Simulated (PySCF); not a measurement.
# [Pb(CCH)3]−: how tightly the ligands are held

Aim: take one ligand of each kind off [Pb(CCH)3]−, with both parts rigid, and scan its distance from the metal. The species was built from a template and needn't be a known compound.

Computed with PySCF 2.14.0. Level: BP86, Pb def2-SVP with ECP60, C def2-SVP, H def2-SVP; scalar-relativistic core potentials, no spin–orbit coupling.

2 further runs of the same task are left out: 2 for a known fault of the program.

### Step 1. Where the work starts

10 atoms, charge -1, spin multiplicity 1.

Bond lengths: Pb1–C2 2.351 Å, Pb1–C5 2.351 Å, Pb1–C8 2.351 Å, C2–C3 1.240 Å, C3–H4 1.083 Å, C5–C6 1.240 Å, C6–H7 1.083 Å, C8–C9 1.239 Å, C9–H10 1.083 Å. Angles: C2–Pb1–C5 95.3°, C2–Pb1–C8 95.3°, C5–Pb1–C8 95.3°, Pb1–C2–C3 168.2°, C2–C3–H4 177.5°, Pb1–C5–C6 168.2°, C5–C6–H7 177.5°, Pb1–C8–C9 168.2°, C8–C9–H10 177.5°.

Geometry (Å):

| atom | x (Å) | y (Å) | z (Å) |
| --- | --- | --- | --- |
| Pb1 | 0.0000 | 0.0000 | 0.6619 |
| C2 | 2.0061 | 0.0000 | -0.5639 |
| C3 | 3.1734 | 0.0000 | -0.9809 |
| H4 | 4.1765 | 0.0001 | -1.3890 |
| C5 | -1.0031 | 1.7373 | -0.5639 |
| C6 | -1.5867 | 2.7482 | -0.9809 |
| H7 | -2.0883 | 3.6170 | -1.3890 |
| C8 | -1.0030 | -1.7373 | -0.5639 |
| C9 | -1.5866 | -2.7482 | -0.9809 |
| H10 | -2.0882 | -3.6170 | -1.3890 |

Formal oxidation states: Pb +2. An earlier session relaxed this geometry at BP86, Pb def2-SVP with ECP60, C def2-SVP, H def2-SVP (singlet, point group C3v).

### Step 2. CCH taken off

The ligand (atoms 2, 3, 4) keeps its formal charge and a closed shell where it can; ligand and rest are solved at the complex's geometry, in vacuum, with the settings of the relaxation.

| part | charge | state | energy (Eh) |
| --- | --- | --- | --- |
| complex | -1 | singlet | -423.113615 |
| ligand | -1 | singlet | -76.637840 |
| rest | 0 | singlet | -346.365668 |

Run time: 2.6 s. Hardware: 2 threads of Arm Neoverse V2, shared host.

### Step 3. Rigid scan of CCH

Atoms 2, 3, 4 move together along the line from atom 1; the distance is to the donor, the donors' midpoint or the ring centre. Each point starts from the density of the one before.

| distance (Å) | energy from the relaxed point (eV) |
| --- | --- |
| 2.05 | 0.501 |
| 2.15 | 0.193 |
| 2.25 | 0.042 |
| 2.35 | 0.000 |
| 2.45 | 0.032 |
| 2.55 | 0.113 |
| 2.75 | 0.358 |
| 3.05 | 0.785 |
| 3.45 | 1.293 |
| 3.95 | 1.751 |

Run time: 31 s. Hardware: 2 threads of Arm Neoverse V2, shared host.

### Step 4. Summary of results

| quantity | value |
| --- | --- |
| taking off CCH | 3.00 eV |
| stiffness of the CCH contact | 7.4 eV/Å² |

In words: Taking off CCH as a fragment of charge -1 costs 3.00 eV. Near 2.35 Å the CCH contact has a stiffness of about 7.4 eV/Å², and the energy stands 1.75 eV higher at 3.95 Å. The free anion is solved without diffuse functions, no counterpoise correction is made, and the parts aren't relaxed; each of these makes the binding look larger. These are double-zeta-type bases without diffuse functions. Spin–orbit coupling is left out.
